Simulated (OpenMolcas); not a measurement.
# GaF (SMILES [F][Ga]), step by step

Wanted: a single-point energy (singlet GaF, HF/ANO-RCC-MB), then the vertical excitations (singlet GaF, CASSCF(6,6)/ANO-RCC-VDZP), then the vertical excitations (singlet GaF, CASPT2(6,6)/ANO-RCC-VDZP), then the energy (triplet GaF, CASPT2(6,6)/ANO-RCC-VDZP) of FGa. 

Program for the calculation: OpenMolcas 26.06.

## 1. The molecule

The species is GaF (2 atoms), meant as a singlet with charge 0. As SMILES, `[F][Ga]`. The coordinates come from a PBE0-D4/def2-TZVP relaxation.

Bond lengths: F1–Ga2 1.787 Å.

## 2. The energy at HF/ANO-RCC-MB (DKH2) (run 1)

step1.inp

```
* FGa Hartree-Fock

&GATEWAY
  Coord
  2
  angstrom
  F        0.000000       0.000000       0.006300
  Ga       0.000000       0.000000       1.792850
  Basis = ANO-RCC-MB
  Group = NoSym

&SEWARD

&SCF
  PrOrbitals = 1 1
```

Launch:

```console
export MOLCAS_MEM=1860
pymolcas step1.inp > step1.log
```

Standard output:

```text
--- Start Module: gateway ---
[...]
--- Stop Module: gateway /rc=_RC_ALL_IS_WELL_ ---
--- Start Module: seward ---
[...]
      Basis functions           23
--- Stop Module: seward /rc=_RC_ALL_IS_WELL_ ---
[...]
--- Start Module: scf ---
[...]
       Convergence after   9 Iterations
[...]
::    Total SCF energy                              -2041.7053932943
[...]
      Total spin, S                                     0.0000000000
[...]
      Total electronic charge=   40.000000
      Total            charge=   -0.000000
[...]
      Dipole Moment (debye):
      Origin of the operator (angstrom)=    0.0000    0.0000    1.4068
                   X= -3.1804E-11               Y=  4.3497E-12               Z=  1.8405E+00           Total=  1.8405E+00
      Quadrupole Moment (debye*angstrom):
[...]
--- Stop Module: scf /rc=_RC_ALL_IS_WELL_ ---
[...]
```

It took 2.5 s on 1 thread of Arm Neoverse V1, shared host; peak memory 0.38 GiB.

## 3. The excited states at CASSCF(6,6)/ANO-RCC-VDZP (DKH2, RICD fitting, 3 states averaged) (run 2)

step2.input

```
>>> EXPORT MOLCAS_PRINT=2

&GATEWAY
 Coord
 2
 angstrom
 F        0.000000       0.000000       0.006300
 Ga       0.000000       0.000000       1.792850
 Basis=ANO-RCC-MB
 Group=NoSym

&SEWARD

&RASSCF
 FileOrb=$CurrDir/step1.ScfOrb
 Alter=2
 1 11 18
 1 17 19
 Spin=1
 Nactel=6 0 0
 Inactive=17
 Ras2=6
 CIRoot=3 3 1
 OrbListing=Nothing
>>> COPY $Project.RunFile RUNFIL1
>>> COPY $Project.RasOrb INPORB

&GATEWAY
 Coord
 2
 angstrom
 F        0.000000       0.000000       0.006300
 Ga       0.000000       0.000000       1.792850
 Basis=ANO-RCC-VDZP
 Group=NoSym
 RICD

&SEWARD
>>> COPY $Project.RunFile RUNFIL2

&EXPBAS

&RASSCF
 FileOrb=$Project.ExpOrb
 Spin=1
 Nactel=6 0 0
 Inactive=17
 Ras2=6
 CIRoot=3 3 1
 OrbListing=Nothing
 OrbAppear=Compact
```

Launch:

```console
export MOLCAS_MEM=1860
pymolcas step2.input > step2.log
```

Standard output:

```text
--- Start Module: gateway ---
[...]
      Basis functions           23
[...]
      Number of active orbitals                  6
[...]
      Spin quantum number                      0.0
[...]
      Active orbitals                            6
[...]
      Number of CSFs                           175
[...]
      Number of root(s) required                 3
[...]
      Convergence after  9 iterations
[...]
      printout of CI-coefficients larger than  0.05 for root  1
      energy=   -2041.724283
      conf/sym  111111     Coeff  Weight
             1  222000  -0.97430 0.94926
             4  22u00d  -0.09833 0.00967
            11  220200   0.05872 0.00345
            13  220020   0.05872 0.00345
            16  220002   0.09050 0.00819
            17  2ud200  -0.08318 0.00692
[...]
      Natural orbitals and occupation numbers for root  1
      sym 1:   1.999886   1.985252   1.931982   0.029873   0.029873   0.023134
      Natural orbitals and occupation numbers for root  2
      sym 1:   1.998339   1.937493   0.997028   1.000000   0.020332   0.046808
      Natural orbitals and occupation numbers for root  3
      sym 1:   1.998339   1.937493   0.997028   0.020332   1.000000   0.046808
      ************************************************************************************************************************
      *                                                    Final results                                                     *
[...]
::    RASSCF root number  1 Total energy:  -2041.72428263
::    RASSCF root number  2 Total energy:  -2041.55034110
::    RASSCF root number  3 Total energy:  -2041.55034110
[...]
      Basis functions           41
[...]
      Convergence after 14 iterations
[...]
      Natural orbitals and occupation numbers for root  1
      sym 1:   1.999854   1.981077   1.938814   0.028941   0.028941   0.022372
      Natural orbitals and occupation numbers for root  2
      sym 1:   1.999063   1.952852   0.998125   0.010275   1.000000   0.039685
      Natural orbitals and occupation numbers for root  3
      sym 1:   1.999063   1.952852   0.998125   1.000000   0.010275   0.039685
      ************************************************************************************************************************
      *                                                    Final results                                                     *
[...]
::    RASSCF root number  1 Total energy:  -2041.79241515
::    RASSCF root number  2 Total energy:  -2041.58140609
::    RASSCF root number  3 Total energy:  -2041.58140609
[...]
      Total electronic charge=   40.000000
      Total            charge=   -0.000000
[...]
```

Wall time 9.3 s (1 thread of Arm Neoverse V1, shared host); peak memory 0.38 GiB.

The roots found:

| excited state | energy (eV) |
| --- | --- |
| 1 | 5.742 |
| 2 | 5.742 |

## 4. The vertical excitations at CASPT2(6,6)/ANO-RCC-VDZP (DKH2, RICD fitting, ipea shift 0.25 Eh, pt2 variant MS, 3 states averaged) (run 3)

step3.inp

```
&gateway
 coord
 2
 angstrom
 F        0.000000       0.000000       0.006300
 Ga       0.000000       0.000000       1.792850
 basis
 ANO-RCC-VDZP
 group
 NoSym
 ricd

&seward

&rasscf
 fileorb
 $CurrDir/step2.RasOrb
 spin
 1
 nactel
 6 0 0
 inactive
 17
 ras2
 6
 ciroot
 3 3 1
 orblisting
 Nothing
 orbappear
 Compact

&caspt2
 multistate
 all
 imaginary
 0.2

&rassi
 nrofjobiphs
 1 all
 iphnames
 JOBMIX
 ejob
```

Launch:

```console
export MOLCAS_MEM=1860
pymolcas step3.inp > step3.log
```

Standard output:

```text
--- Start Module: gateway ---
[...]
--- Stop Module: gateway /rc=_RC_ALL_IS_WELL_ ---
[...]
      Basis functions           41
[...]
      Number of active orbitals                  6
[...]
      Spin quantum number                      0.0
[...]
      Active orbitals                            6
[...]
      Number of CSFs                           175
[...]
      Number of root(s) required                 3
[...]
      Convergence after  4 iterations
[...]
      printout of CI-coefficients larger than  0.05 for root  1
      energy=   -2041.792416
      conf/sym  111111     Coeff  Weight
             1  222000  -0.97906 0.95856
            11  220200   0.08381 0.00702
            13  220020   0.08381 0.00702
            16  220002   0.06631 0.00440
            17  2ud200  -0.07581 0.00575
            19  2ud020  -0.07581 0.00575
[...]
      Natural orbitals and occupation numbers for root  1
      sym 1:   1.999854   1.981077   1.938815   0.028940   0.028940   0.022372
      Natural orbitals and occupation numbers for root  2
      sym 1:   1.999063   1.952853   0.998126   0.010273   1.000000   0.039685
      Natural orbitals and occupation numbers for root  3
      sym 1:   1.999063   1.952853   0.998126   1.000000   0.010273   0.039685
      ************************************************************************************************************************
      *                                                    Final results                                                     *
[...]
::    RASSCF root number  1 Total energy:  -2041.79241611
::    RASSCF root number  2 Total energy:  -2041.58140561
[...]
      Total electronic charge=   40.000000
      Total            charge=   -0.000000
[...]
      Dipole Moment (debye):
      Origin of the operator (angstrom)=    0.0000    0.0000    1.4068
                   X=  9.3682E-09               Y=  4.3881E-09               Z=  1.4840E+00           Total=  1.4840E+00
      Quadrupole Moment (debye*angstrom):
[...]
::    MS-CASPT2 Root  3     Total energy:  -2041.78124548
[...]
::    RASSI State    1     Total energy:   -2042.00195626134473
::    RASSI State    2     Total energy:   -2041.78124549002405
::    RASSI State    3     Total energy:   -2041.78124547893276
[...]
  SPIN-FREE ENERGIES:
  (Shifted by EMIN (a.u.) =      -2042.0019562613)
 SF State       Relative EMIN(au)   Rel lowest level(eV)    D:o, cm**(-1)      Abs_M
     1             0.0000000000        0.0000000000              0.0000         0.0
     2             0.2207107713        6.0058460471          48440.4152         1.0
     3             0.2207107824        6.0058463489          48440.4176         1.0
[...]
```

Wall time 6.3 s (1 thread of Arm Neoverse V1, shared host); peak memory 0.24 GiB.

The roots found:

| excited state | energy (eV) | strength |
| --- | --- | --- |
| 1 | 6.006 | 0.2501 |
| 2 | 6.006 | 0.2501 |

## 5. The triplet: the energy at CASPT2(6,6)/ANO-RCC-VDZP (DKH2, RICD fitting, ipea shift 0.25 Eh, pt2 variant SS) (run 4)

step4.inp

```
* FGa CASPT2
&GATEWAY
Coord
2
angstrom
F        0.000000       0.000000       0.006300
Ga       0.000000       0.000000       1.792850
Basis=ANO-RCC-VDZP
Group=NoSym
RICD
&SEWARD
&RASSCF
FileOrb=$CurrDir/step2.RasOrb
Spin=3
Nactel=6 0 0
Inactive=17
Ras2=6
OrbListing=Nothing
OrbAppear=Compact
&CASPT2
Imaginary=0.2
&RASSI
NrOfJobIphs=1 all
IphNames
JOBMIX
EJob
```

Launch:

```console
export MOLCAS_MEM=1860
pymolcas step4.inp > step4.log
```

Standard output:

```text
--- Start Module: gateway ---
[...]
--- Stop Module: gateway /rc=_RC_ALL_IS_WELL_ ---
[...]
      Basis functions           41
[...]
      Number of active orbitals                  6
[...]
      Spin quantum number                      1.0
[...]
      Active orbitals                            6
[...]
      Number of CSFs                           189
[...]
      Number of root(s) required                 1
[...]
      Convergence after 35 iterations
[...]
      printout of CI-coefficients larger than  0.05 for root  1
      energy=   -2041.704902
      conf/sym  111111     Coeff  Weight
             2  22u0u0  -0.98615 0.97249
            81  20u0u2   0.07424 0.00551
            88  uduuud   0.05274 0.00278
            91  02u2u0  -0.07137 0.00509
           149  uuudud   0.05384 0.00290
      Natural orbitals and occupation numbers for root  1
      sym 1:   1.976805   1.970572   1.003306   0.022998   1.000000   0.026319
      ************************************************************************************************************************
      *                                                    Final results                                                     *
[...]
::    RASSCF root number  1 Total energy:  -2041.70490160
[...]
      Total electronic charge=   40.000000
      Total            charge=   -0.000000
[...]
      Dipole Moment (debye):
      Origin of the operator (angstrom)=    0.0000    0.0000    1.4068
                   X=  3.1926E-05               Y= -9.5973E-06               Z=  3.3051E+00           Total=  3.3051E+00
      Quadrupole Moment (debye*angstrom):
[...]
--- Start Module: caspt2 ---
[...]
      E2 (Variational):          -0.1169152466
      Total energy:           -2041.8218168434
[...]
      Reference weight:           0.97237
[...]
::    CASPT2 Root  1     Total energy:  -2041.82181684
[...]
--- Stop Module: caspt2 /rc=_RC_ALL_IS_WELL_ ---
--- Start Module: rassi ---
[...]
 ###    WARNING: EJOB used when HEFF is available, possible                  ###
 ###    extra interaction between states is ignored!                         ###
 ###############################################################################
[...]
::    RASSI State    1     Total energy:   -2041.82181684339957
[...]
  SPIN-FREE ENERGIES:
  (Shifted by EMIN (a.u.) =      -2041.8218168434)
 SF State       Relative EMIN(au)   Rel lowest level(eV)    D:o, cm**(-1)      Abs_M
     1             0.0000000000        0.0000000000              0.0000         0.0
[...]
--- Stop Module: rassi /rc=_RC_ALL_IS_WELL_ ---
[...]
```

Run time: 6.9 s. Hardware: 1 thread of Arm Neoverse V1, shared host; peak memory 0.24 GiB.

## 6. All runs side by side

| run | level | integral approximation | task | partner | energy (Eh) | dipole moment (D) of the reference | wall time |
| --- | --- | --- | --- | --- | --- | --- | --- |
| 1 | HF/ANO-RCC-MB (DKH2) | none | energy | base | -2041.705393 | 1.84 | 2.5 s |
| 2 | CASSCF(6,6)/ANO-RCC-VDZP (DKH2, RICD fitting, 3 states averaged) | RICD | excited | base | -2041.792415 | 2.23 | 9.3 s |
| 3 | CASPT2(6,6)/ANO-RCC-VDZP (DKH2, RICD fitting, ipea shift 0.25 Eh, pt2 variant MS, 3 states averaged) | RICD | excited | base | -2042.001956 | 2.23 | 6.3 s |
| 4 | CASPT2(6,6)/ANO-RCC-VDZP (DKH2, RICD fitting, ipea shift 0.25 Eh, pt2 variant SS) | RICD | energy | triplet | – | – | 6.9 s |

## 7. Results

| quantity | value |
| --- | --- |
| run 3, CASPT2(6,6)/ANO-RCC-VDZP: energy of the lowest of 3 roots | -2042.00196 Eh |
| run 3, CASPT2(6,6)/ANO-RCC-VDZP: dipole moment (CASSCF density) | 2.23 D |
| run 3, CASPT2(6,6)/ANO-RCC-VDZP: lowest excitation energy within this active space | 6.01 eV |

**Reading.** In run 1 the basis is minimal, so the values are rough. All runs together took 25 s, the longest 9.3 s. 1 of the 4 runs ended normally but are set aside, since settings or state are in doubt.
